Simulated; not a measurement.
# Si2SnSe2: from a guess to a relaxed structure, part 4 of 4

Aim: relax a trial structure of Si2SnSe2 and see where it ends.

DFT PBE, scalar-relativistic, plane waves, PAW. The steps go on from the part before.

## 5. Relaxation repeated from the relaxed cell

Contents of input.yaml:

```yaml
crystal:
  lattice:
    - [3.4828265628, 0.0, 0.0]
    - [-1.7414132814, 3.0162162803, 0.0]
    - [0.0, 0.0, 24.8033163085]
  atoms:
    - { symbol: Si, position: [0.6666666667, 0.3333333333, 0.1714179338] }
    - { symbol: Si, position: [0.3333333333, 0.6666666667, 0.6714179338] }
    - { symbol: Si, position: [0.6666666667, 0.3333333333, 0.3285820662] }
    - { symbol: Si, position: [0.3333333333, 0.6666666667, 0.8285820662] }
    - { symbol: Sn, position: [0.0, 0.0, 0.0] }
    - { symbol: Sn, position: [0.0, 0.0, 0.5] }
    - { symbol: Se, position: [0.3333333333, 0.6666666667, 0.1121837556] }
    - { symbol: Se, position: [0.6666666667, 0.3333333333, 0.6121837556] }
    - { symbol: Se, position: [0.3333333333, 0.6666666667, 0.3878162444] }
    - { symbol: Se, position: [0.6666666667, 0.3333333333, 0.8878162444] }
basis:
  ecutwfc: 420
kpoints:
  mp_grid: { grid: [12, 12, 2] }
hamiltonian:
  xc: pbe
scf:
  occupations: { method: gaussian, width: 0.1 }
output:
  forces: true
  stress: true
  eigenvalues: true
  write_density: true
  write_potential: true
  elf: true
  volumetric_format: npy
relax:
  adjacent_minimum: "off"
  f_tol: 0.01
  max_steps: 80
  cell: { stress_tol: 0.05 }
```

Command:

```bash
dft run input.yaml --threads 1 --pin off --max-ram 2560MiB --backend cpu --events-out ev --progress --plain --runs-dir out
```

What it wrote:

```text
Warning: RAYON_NUM_THREADS=1 ignored (pool sized by the plan → 1); use --threads N
Engine: dft, x86_64-unknown-linux-gnu
Pseudopotentials: kind: paw
Pseudopotential: Si, paw, valence charge 4, recommended cutoff 420 eV (normal), Si.paw
Pseudopotential: Sn, paw, valence charge 14, recommended cutoff 420 eV (normal), Sn.paw
Pseudopotential: Se, paw, valence charge 16, recommended cutoff 420 eV (normal), Se.paw
Functional definition: PBE
  parameter kappa = 0.804
  parameter beta = 0.06672455060314922
  exchange = pbe_x(kappa = kappa, mu = beta*pi^2/3)
  correlation = pbe_c(beta = beta)
Crystal: 10 atoms, lattice volume = 260.558 Å³
Basis set: ecut = 420 eV, 5081 PW (Γ), exchange–correlation on 48×48×360 points (8 copies of the dense FFT grid, shifted against one another)
Bands: 65, of which v1, the nominal top of the filled ones, is band 54 counted from 1 (53 counted from 0)
Symmetry: 24 space group operations
Space group: P63/mmc (ITA 194), of the structure as read, at distance tolerance 6.4e-5 Å
k-points: 38 of 288
Non-local potential: Si, projectors of the file, l = 0: 2, l = 1: 2, l = 2: 2
Non-local potential: Sn, projectors of the file, l = 0: 2, l = 1: 2, l = 2: 2, l = 3: 2
Non-local potential: Se, projectors of the file, l = 0: 2, l = 1: 2, l = 2: 3, l = 3: 1
PAW form: soft (Blöchl's): semilocal exchange-correlation on the pseudo side does not see the compensation charge
PAW one-centre angular grid: Si, 110 points (default); XC on 64 Gauss nodes
PAW one-centre angular grid: Sn, 590 points (default); XC on 64 Gauss nodes
PAW one-centre angular grid: Se, 590 points (default); XC on 64 Gauss nodes
Initial density: superposition of atomic densities (neutral atoms: chi_scale 0, normalization atom), corrected by the library's trained network
Initial wavefunctions: pseudopotential atomic-orbital guess
Functional: x = pbe(κ = 0.804, μ = 0.2195149727645171), c = pbe(β = 0.06672455060314922)
SCF iter   1: F=—  HF=-36466.230675 eV  |F-HF|=—  |Δ(HF+E_count)|=         —  Δρ=2.07e-3  dr2=6.03e-2  ethr=1.77e-3  ⟨swp⟩=6.2  Hψ=9532  notcnv=0  defer=1
preconditioner: auto → LDOS  [metal: Δε(μ)=0.006 eV  Ē_g=8.141 eV  σ=0.100 eV  W_gap=0.03  n_scr=72 (ndim 8)  ℏωp=15.9 eV  f_vac=0.056  D(μ)=3.68/eV (n_scr^D=12)  β→1.0]
SCF iter   2: F=—  HF=-36466.229863 eV  |F-HF|=—  |Δ(HF+E_count)|=   8.12e-4  Δρ=1.02e-3  dr2=7.12e-3  ethr=5.58e-5  ⟨swp⟩=2.0  Hψ=3345  notcnv=0  defer=6
SCF iter   3: F=—  HF=-36466.229397 eV  |F-HF|=—  |Δ(HF+E_count)|=   4.66e-4  Δρ=2.96e-4  dr2=1.57e-3  ethr=6.59e-6  ⟨swp⟩=2.0  Hψ=3033  notcnv=0  defer=6
SCF iter   4: F=—  HF=-36466.229325 eV  |F-HF|=—  |Δ(HF+E_count)|=   7.21e-5  Δρ=9.66e-5  dr2=2.47e-4  ethr=1.45e-6  ⟨swp⟩=2.0  Hψ=2594  notcnv=0  defer=6
SCF iter   5: F=—  HF=-36466.229315 eV  |F-HF|=—  |Δ(HF+E_count)|=   1.04e-5  Δρ=2.88e-5  dr2=5.44e-6  ethr=2.28e-7  ⟨swp⟩=2.0  Hψ=2613  notcnv=0  defer=6
SCF iter   6: F=—  HF=-36466.229314 eV  |F-HF|=—  |Δ(HF+E_count)|=   1.22e-6  Δρ=9.30e-6  dr2=6.77e-7  ethr=5.04e-9  ⟨swp⟩=2.0  Hψ=4345  notcnv=0  defer=6
SCF iter   7: F=-36466.229314 eV  HF=-36466.229314 eV  |F-HF|=1.96e-8  |Δ(HF+E_count)|=   5.69e-8  Δρ=2.51e-6  dr2=4.68e-8  ethr=9.26e-11  ⟨swp⟩=14.3  Hψ=18573  notcnv=0
SCF 1 converged in 7 iterations: F = -36466.229314 eV  dr2 = 4.68e-8
  Residual-converged pass: ⟨swp⟩=1.1  Hψ=2626  notcnv=0  max |occ|·‖R‖ = 7.0e-9 eV (tolerance 1.0e-8 eV)  dr2=4.68e-8  dr2_onsite=2.24e-9  max |Δocc| = 4.6e-11
relax step   1: F+E_penalty+E_count = -36466.22931356 eV  Δ(F+E_penalty+E_count) = +0.000e0 eV  max|allowed force component| = 3.364e-4 eV/Å  Δτ_max = 0.0000 Å  P = +0.004 GPa  Ω = 260.558 Å³  (7 SCF iters, dr2 threshold 1.00e-7 eV, accepted)
Initial density: handed on by an earlier stage of this run
Initial wavefunctions: pseudopotential atomic-orbital guess (no wavefunctions were taken with the density)
iter 1 solved again at ethr=1.29e-7 eV; its pass at ethr=3.10e-3 eV (dr2=1.39e-4 eV) is discarded
SCF iter   1: F=—  HF=-36466.229315 eV  |F-HF|=—  |Δ(HF+E_count)|=         —  Δρ=2.51e-6  dr2=4.17e-8  ethr=1.29e-7  ⟨swp⟩=3.4  Hψ=16838  notcnv=0
eigensolver tolerance schedule: the retry pair's looser diagonalisation over-reported the residual by 3330.48 of it (diagonalisation noise at 0.16 of the residual, at the tolerance the schedule requests for it); recorded, not acted on — ethr = c·dr2/N_el stays at c = 1.0e-1
preconditioner: auto → LDOS  [metal: Δε(μ)=0.007 eV  Ē_g=8.157 eV  σ=0.100 eV  W_gap=0.04  n_scr=72 (ndim 8)  ℏωp=15.9 eV  f_vac=0.053  D(μ)=3.44/eV (n_scr^D=12)  β→1.0]
SCF iter   2: F=—  HF=-36466.229314 eV  |F-HF|=—  |Δ(HF+E_count)|=   1.25e-6  Δρ=1.36e-6  dr2=4.98e-9  ethr=3.86e-11  ⟨swp⟩=2.9  Hψ=4770  notcnv=0
SCF iter   3: F=—  HF=-36466.229314 eV  |F-HF|=—  |Δ(HF+E_count)|=  4.58e-10  Δρ=6.67e-7  dr2=3.78e-9  ethr=4.61e-12  ⟨swp⟩=3.0  Hψ=4915  notcnv=0
SCF iter   4: F=-36466.229314 eV  HF=-36466.229314 eV  |F-HF|=1.46e-11  |Δ(HF+E_count)|=  5.60e-10  Δρ=1.15e-7  dr2=4.39e-11  ethr=1.00e-12  ⟨swp⟩=7.1  Hψ=14882  notcnv=0
SCF 2 converged in 4 iterations: F = -36466.229314 eV  dr2 = 4.39e-11
relax step   2: F+E_penalty+E_count = -36466.22931359 eV  Δ(F+E_penalty+E_count) = -3.292e-8 eV  max|allowed force component| = 2.456e-4 eV/Å  Δτ_max = 0.0000 Å  P = +0.004 GPa  Ω = 260.558 Å³  stress off target by 4.70e-3 GPa  SCF on the basis re-selected at this cell (its energy is not comparable with the rows above)  (4 SCF iters)
basis re-selected at this cell: Δ(F+E_penalty+E_count) = -3.292e-8 eV, ΔP = +0.000 GPa vs the last step (what re-selecting the basis moved, of the pressure what is left beyond the Pulay correction that the steps carried, after the strain that the cell walked since its last selection, with what the two solves' SCF thresholds leave and, on support functions, any second-order correction that the steps lacked; it is no measure of the basis error at this ecutwfc). This SCF's stress stands 4.70e-3 GPa from its target on what of the cell is left free (relax.cell.stress_tol is 5.00e-2 GPa) and its largest allowed force component is 2.46e-4 eV/Å (relax.f_tol is 1.00e-2 eV/Å): within both
SCF converged after 4 iterations
Free energy (F): -36466.229314 eV
Harris-Foulkes:  -36466.229314 eV  (|F-HF|=1.46e-11)
Internal energy: -36466.212123 eV  (E = F + TS)
E sigma→0 (E₀):  -36466.220718 eV
Entropy (-TS):   -0.017190 eV (-1.719 meV/atom)
Fermi energy:    7.552577 eV
--- Per-component energies (eV) ---
  E_band       = -1866.958083
  E_kinetic    = 992.115530
  E_local      = -17542.919654  (includes V_loc(G=0)·N_el)
  E_nonlocal   = -2341.170256
  E_hartree    = 8813.159704
  E_xc         = -1399.239604
  E_vxc        = -765.930600  (∫ρ·V_xc dr)
  E_paw        = -17961.294234  (= ΣΔE_a)
  E_vpaw       = 164.629388  (= ΣTr[D̂ρ^β])
  E_aug_tail   = -0.002371  (compensation charges beyond the density's cutoff)
  E_ewald      = -7026.861239
  E_smearing   = -0.017190  (= −TS)
  E_closure    = 0.000000  (closes the sum)
  Σ components = -36466.229314   (vs F -36466.229314, Δ=0.00e0)
--- Forces (eV/Å), atoms counted from 1 ---
  atom   1  Si    -0.00000000     0.00000000     0.00008300
  atom   2  Si    -0.00000000    -0.00000000     0.00008300
  atom   3  Si     0.00000000     0.00000000    -0.00008300
  atom   4  Si    -0.00000000    -0.00000000    -0.00008300
  atom   5  Sn    -0.00000000     0.00000000     0.00000000
  atom   6  Sn    -0.00000000    -0.00000000     0.00000000
  atom   7  Se     0.00000000     0.00000000    -0.00024564
  atom   8  Se     0.00000000    -0.00000000    -0.00024564
  atom   9  Se     0.00000000     0.00000000     0.00024564
  atom  10  Se    -0.00000000    -0.00000000     0.00024564
  max |Σ_I F_I| component: 3.99e-17 eV/Å
--- Stress (GPa, compression-positive) ---
        0.003674       0.000000      -0.000000
       -0.000000       0.003674      -0.000000
       -0.000000      -0.000000       0.004696
  P = ⅓ Tr σ = 0.0040 GPa (0.040 kbar)
--- Band table (eV; the first three rows and the last of 38) ---
  k-point 0: bands = ["-41.1912", "-41.1912", "-41.1912", "-41.1912", "-41.1883", "-41.1883", "-41.1883", "-41.1883", "-41.1883", "-41.1883", "-41.1883", "-41.1883", "-41.1754", "-41.1754", "-41.1754", "-41.1754", "-41.1754", "-41.1754", "-41.1754", "-41.1754", "-14.2737", "-14.2737", "-14.1802", "-14.1802", "-14.1802", "-14.1802", "-14.1600", "-14.1600", "-14.1600", "-14.1600", "-8.0886", "-8.0836", "-8.0682", "-8.0631", "-2.0197", "-1.9826", "-0.7085", "-0.4772", "0.2187", "0.5182", "3.9256", "4.7179", "5.1819", "5.8345", "5.8345", "5.8377", "5.8377", "5.8387", "5.8387", "5.8419", "5.8419", "6.3962", "7.8785", "8.8314", "9.3177", "9.6316", "10.2589", "10.2707", "10.6537", "10.6537", "10.6890", "10.6890", "10.7311", "10.7311", "10.7694"]
  k-point 1: bands = ["-41.1912", "-41.1912", "-41.1912", "-41.1912", "-41.1883", "-41.1883", "-41.1883", "-41.1883", "-41.1883", "-41.1883", "-41.1883", "-41.1883", "-41.1754", "-41.1754", "-41.1754", "-41.1754", "-41.1754", "-41.1754", "-41.1754", "-41.1754", "-14.2737", "-14.2737", "-14.1802", "-14.1802", "-14.1802", "-14.1802", "-14.1600", "-14.1600", "-14.1600", "-14.1600", "-8.0864", "-8.0864", "-8.0654", "-8.0654", "-2.0017", "-2.0017", "-0.6070", "-0.6070", "0.3813", "0.3813", "4.2036", "4.2036", "5.8356", "5.8356", "5.8356", "5.8356", "5.8409", "5.8409", "5.8409", "5.8409", "5.8567", "5.8567", "8.3528", "8.3528", "9.5278", "9.5278", "10.2647", "10.2647", "10.6673", "10.6673", "10.6673", "10.6673", "10.7544", "10.7544", "10.7544"]
  k-point 2: bands = ["-41.1911", "-41.1911", "-41.1911", "-41.1911", "-41.1883", "-41.1883", "-41.1883", "-41.1883", "-41.1883", "-41.1883", "-41.1883", "-41.1883", "-41.1754", "-41.1754", "-41.1754", "-41.1754", "-41.1753", "-41.1753", "-41.1753", "-41.1753", "-14.2699", "-14.2699", "-14.1835", "-14.1835", "-14.1810", "-14.1810", "-14.1608", "-14.1608", "-14.1533", "-14.1533", "-8.0086", "-8.0038", "-7.9884", "-7.9834", "-1.9103", "-1.8725", "-0.6352", "-0.4055", "0.2699", "0.5598", "3.9523", "4.5088", "5.1344", "5.1422", "5.1736", "5.2516", "5.4691", "5.6730", "5.6768", "5.6804", "5.6843", "6.4340", "8.2262", "9.0175", "9.6480", "9.9215", "9.9420", "10.0362", "10.5688", "10.7328", "10.7855", "10.8250", "10.8738", "10.9170", "10.9893"]
  k-point 37: bands = ["-41.1900", "-41.1900", "-41.1900", "-41.1900", "-41.1888", "-41.1888", "-41.1888", "-41.1888", "-41.1887", "-41.1887", "-41.1887", "-41.1887", "-41.1743", "-41.1743", "-41.1743", "-41.1743", "-41.1742", "-41.1742", "-41.1742", "-41.1742", "-14.2144", "-14.2144", "-14.2144", "-14.2144", "-14.2091", "-14.2091", "-14.1110", "-14.1110", "-14.1110", "-14.1110", "-6.1536", "-6.1536", "-6.1528", "-6.1528", "-0.7998", "-0.7998", "-0.7464", "-0.7464", "1.1491", "1.1491", "1.5235", "1.5235", "2.6594", "2.6594", "2.9605", "2.9605", "2.9988", "2.9988", "4.6740", "4.6740", "5.1901", "5.1901", "6.4831", "6.4831", "6.6153", "6.6153", "7.0599", "7.0599", "8.1436", "8.1436", "9.8689", "9.8689", "10.2336", "10.2336", "10.3513"]
--- Relaxed structure (1 steps of the walk, 1 accepted, 1 SCFs on fresh bases) ---
  F+E_penalty+E_count = -36466.22931359 eV   max|allowed force component| = 2.456e-4 eV/Å   (the final SCF, on the basis selected at the relaxed cell)
  cell:  # Å, volume = 260.5578 Å³
    - [3.4828265627653368, 0.0, 0.0]
    - [-1.7414132813826684, 3.0162162803300197, 0.0]
    - [0.0, 0.0, 24.8033163085]
  atoms:
    - { symbol: Si, position: [0.6666666666666666, 0.3333333333333333, 0.17141793379999998] }
    - { symbol: Si, position: [0.3333333333333333, 0.6666666666666666, 0.6714179338] }
    - { symbol: Si, position: [0.6666666666666666, 0.3333333333333333, 0.32858206619999997] }
    - { symbol: Si, position: [0.3333333333333333, 0.6666666666666666, 0.8285820661999999] }
    - { symbol: Sn, position: [0.0, 0.0, 0.0] }
    - { symbol: Sn, position: [0.0, 0.0, 0.49999999999999994] }
    - { symbol: Se, position: [0.3333333333333333, 0.6666666666666666, 0.11218375559999999] }
    - { symbol: Se, position: [0.6666666666666666, 0.3333333333333333, 0.6121837556] }
    - { symbol: Se, position: [0.3333333333333333, 0.6666666666666666, 0.38781624439999995] }
    - { symbol: Se, position: [0.6666666666666666, 0.3333333333333333, 0.8878162444] }
```

Wall time 52 s (1 thread of Intel Xeon Platinum 8488C (Sapphire Rapids), shared host); peak memory 0.88 GiB.

Relaxation path:

```csv
step,E - E(step 1) (eV/cell),largest force component (eV/Å),pressure (GPa),volume (Å³)
1,0.0000,0.0003,0.00,260.56
2,0.0000,0.0002,0.00,260.56
```

Step 1 is the start. Step 2 repeats the geometry before it on a plane-wave basis chosen anew for that cell, so its energy need not be comparable with the rows above.

|  | before | after | change |
| --- | --- | --- | --- |
| a (Å) | 3.483 | 3.483 | 0.0 % |
| b (Å) | 3.483 | 3.483 | 0.0 % |
| c (Å) | 24.803 | 24.803 | 0.0 % |
| volume (Å³/atom) | 26.06 | 26.06 | 0.0 % |
| shortest distance (Å) | 2.490 | 2.490 | 0.0 % |
| space group (0.01 Å) | P6_3/mmc | P6_3/mmc | same |

Forces and stress were held to the start's 24 operations: a distortion of lower symmetry was not tested.

Density in a lattice plane of the grid's cell (edges 3.48 and 24.80 Å, at 0.333 of the third edge), which holds Si and Se.

Ten even steps from ' ' (0.01 e/Å³) to '@' (21.09 e/Å³):
```
            
      ..@@..
            
            
            
            
            
      ..@@..
            
            
            
            
            
            
            
            
            
            
            
            
```
Columns run along the first of these edges and rows up along the second, over one cell in 6 and 20 even steps from the bottom left corner. Atoms in the plane (fractional): Si at (0.67, 0.17), Si at (0.67, 0.33), Se at (0.67, 0.61), Se at (0.67, 0.89).

ELF in the same plane.

Values, 12 rows by 6 columns:
```
0.49 0.07 0.49 0.81 0.80 0.81
0.56 0.59 0.56 0.38 0.33 0.38
0.04 0.05 0.04 0.01 0.01 0.01
0.56 0.59 0.56 0.39 0.34 0.39
0.50 0.07 0.50 0.82 0.81 0.82
0.37 0.36 0.36 0.38 0.27 0.38
0.50 0.65 0.50 0.11 0.03 0.11
0.56 0.23 0.56 0.57 0.61 0.57
0.04 0.01 0.04 0.09 0.12 0.09
0.56 0.23 0.56 0.56 0.64 0.56
0.49 0.64 0.49 0.11 0.03 0.11
0.37 0.36 0.36 0.38 0.27 0.38
```
Columns run along the first of these edges and rows up along the second, over one cell in 6 and 12 even steps from the bottom left corner. Atoms in the plane (fractional): Si at (0.67, 0.17), Si at (0.67, 0.33), Se at (0.67, 0.61), Se at (0.67, 0.89).

Both are smooth fields of the valence electrons: close to the nuclei they are not physical.

Outside the cores ELF peaks at 0.98 beside Si, off the lines to its neighbours, 1.0 Å from Si; 0.84 beside Se, off the lines to its neighbours, 0.8 Å from Se; 0.81 on the Se–Si line, 0.9 Å from Se.

## 6. What came out

This closing draws on all 4 parts. Changes of volume or cell count from the first structure of part 1.

```
                              quantity                                                                        value
symmetry at the end (tolerance 0.05 Å)                                               space group P6_3/mmc (No. 194)
                     conventional cell  a = 3.483 Å, b = 3.483 Å, c = 24.803 Å, α = 90.00°, β = 90.00°, γ = 120.00°
                                volume                                                                26.06 Å³/atom
     energy over the elements, grey Sn                                                                +0.18 eV/atom
                       gap on the mesh                                                                 none (metal)
```

**Reading.** The space group P6_3/mmc (No. 194) is kept, and the volume per atom grows by 8.5 % from the first guess. The formation energy is positive, so the separate elements lie lower. No finished test with a distortion of lower symmetry is shown, so the end may be a saddle point. Layers here are held mostly by dispersion, which this level lacks, so their spacing and the stiffness across them are unreliable there.
